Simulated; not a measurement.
# K2CO3 with one K vacancy: a dynamics run in two tries

The task is a short trajectory. Host space group P6_3/mmc, cell charge -1.

Method: DFT PBE, plane waves, PAW, scalar-relativistic, no spin polarisation.

### 1 The system as given

The cell holds 23 atoms (C4K7O12): a = 5.857 Å, b = 10.145 Å, c = 6.952 Å, α = 90.00°, β = 90.00°, γ = 90.00°.

As a file:

```xyz
23
Lattice="-2.9285 -5.0723 0.0000 8.7855 -5.0723 0.0000 0.0000 0.0000 6.9522" Properties=species:S:1:pos:R:3 pbc="T T T"
K     5.9402   -3.4759    5.3989
K     2.7647   -4.8714    3.3024
K     2.8012   -5.2330    0.4130
C     3.0955   -1.6384    5.3321
C     5.8331   -3.3638    1.7033
O     1.2700   -6.0518    5.5174
O     4.8504   -4.1327    1.9081
O     2.9254   -7.2307    2.2881
O     2.0281   -1.0112    5.3077
O     3.1166   -2.8775    5.3409
O     6.8007   -3.7689    0.9184
K     0.3215   -3.3600    5.4642
K     5.6979   -6.6757    1.7319
K     0.4084   -0.0986    3.4462
K     0.1414   -0.1888   -0.1401
C     5.7284   -6.8533    5.0054
C    -0.3815   -3.1506    1.5463
O     6.7236   -6.2381    4.4030
O    -1.2987   -4.0754    1.5408
O    -0.6448   -1.9629    1.3457
O     4.8391   -6.3164    5.7487
O     5.6604   -8.1578    4.6973
O     0.8423   -3.5612    1.7180
```

### 2 First attempt

The input, input.yaml:

```yaml
accuracy: low
crystal:
  lattice:
    - [-2.928485, -5.072285, 0.0]
    - [8.785456, -5.072285, 0.0]
    - [0.0, 0.0, 6.952179]
  atoms:
    - { symbol: K, position: [0.00685157, 0.67842117, 0.77658102] }
    - { symbol: K, position: [0.48427771, 0.47611553, 0.47502289] }
    - { symbol: K, position: [0.53462138, 0.49705701, 0.05940783] }
    - { symbol: C, position: [-0.0219995, 0.34501007, 0.76696865] }
    - { symbol: C, position: [-0.00058589, 0.66375987, 0.24499692] }
    - { symbol: O, position: [0.78642182, 0.40669721, 0.79362675] }
    - { symbol: O, position: [0.19699899, 0.61775706, 0.2744592] }
    - { symbol: O, position: [0.81940911, 0.60611333, 0.3291207] }
    - { symbol: O, position: [-0.02362106, 0.22297501, 0.76345347] }
    - { symbol: O, position: [0.1594149, 0.4078815, 0.76822709] }
    - { symbol: O, position: [-0.02327966, 0.76632122, 0.1321029] }
    - { symbol: K, position: [0.46937686, 0.19305432, 0.78597056] }
    - { symbol: K, position: [0.50066369, 0.81544876, 0.24911507] }
    - { symbol: K, position: [-0.02029022, 0.03972463, 0.49570632] }
    - { symbol: K, position: [0.01585127, 0.02138027, -0.02015229] }
    - { symbol: C, position: [0.52432412, 0.82680584, 0.71997684] }
    - { symbol: C, position: [0.49842026, 0.12271789, 0.22241787] }
    - { symbol: O, position: [0.34840191, 0.88144232, 0.63332455] }
    - { symbol: O, position: [0.71347571, 0.08999604, 0.22162442] }
    - { symbol: O, position: [0.34528413, 0.04170425, 0.19356538] }
    - { symbol: O, position: [0.52084343, 0.72442376, 0.82688663] }
    - { symbol: O, position: [0.7230045, 0.88529796, 0.67565899] }
    - { symbol: O, position: [0.45466018, 0.24742833, 0.24711181] }
total_charge: -1
basis:
  ecutwfc: 420.0
kpoints:
  mp_grid: { grid: [2, 1, 2] }
hamiltonian:
  xc: pbe
scf:
  occupations: { method: fermi_dirac, width: 0.05 }
  lower_state_search: "off"
  max_iter: 98
md:
  timestep: -0.5
  n_steps: 25
  ensemble: nve
  temperature: 800.0
  initial_velocities: maxwell_boltzmann
  seed: 379321
```

Launch:

```
> dft run input.yaml --threads 1 --pin off --max-ram 3072MiB --backend cpu --events-out ev --progress --plain --runs-dir out
```

Q: Predict the outcome of this session. Wanted: first try.

The runs gave:

| quantity | value |
| --- | --- |
| first try | refused |
| cause | the time step is negative |

The fault in the first input was caught at the input check and cost nothing.
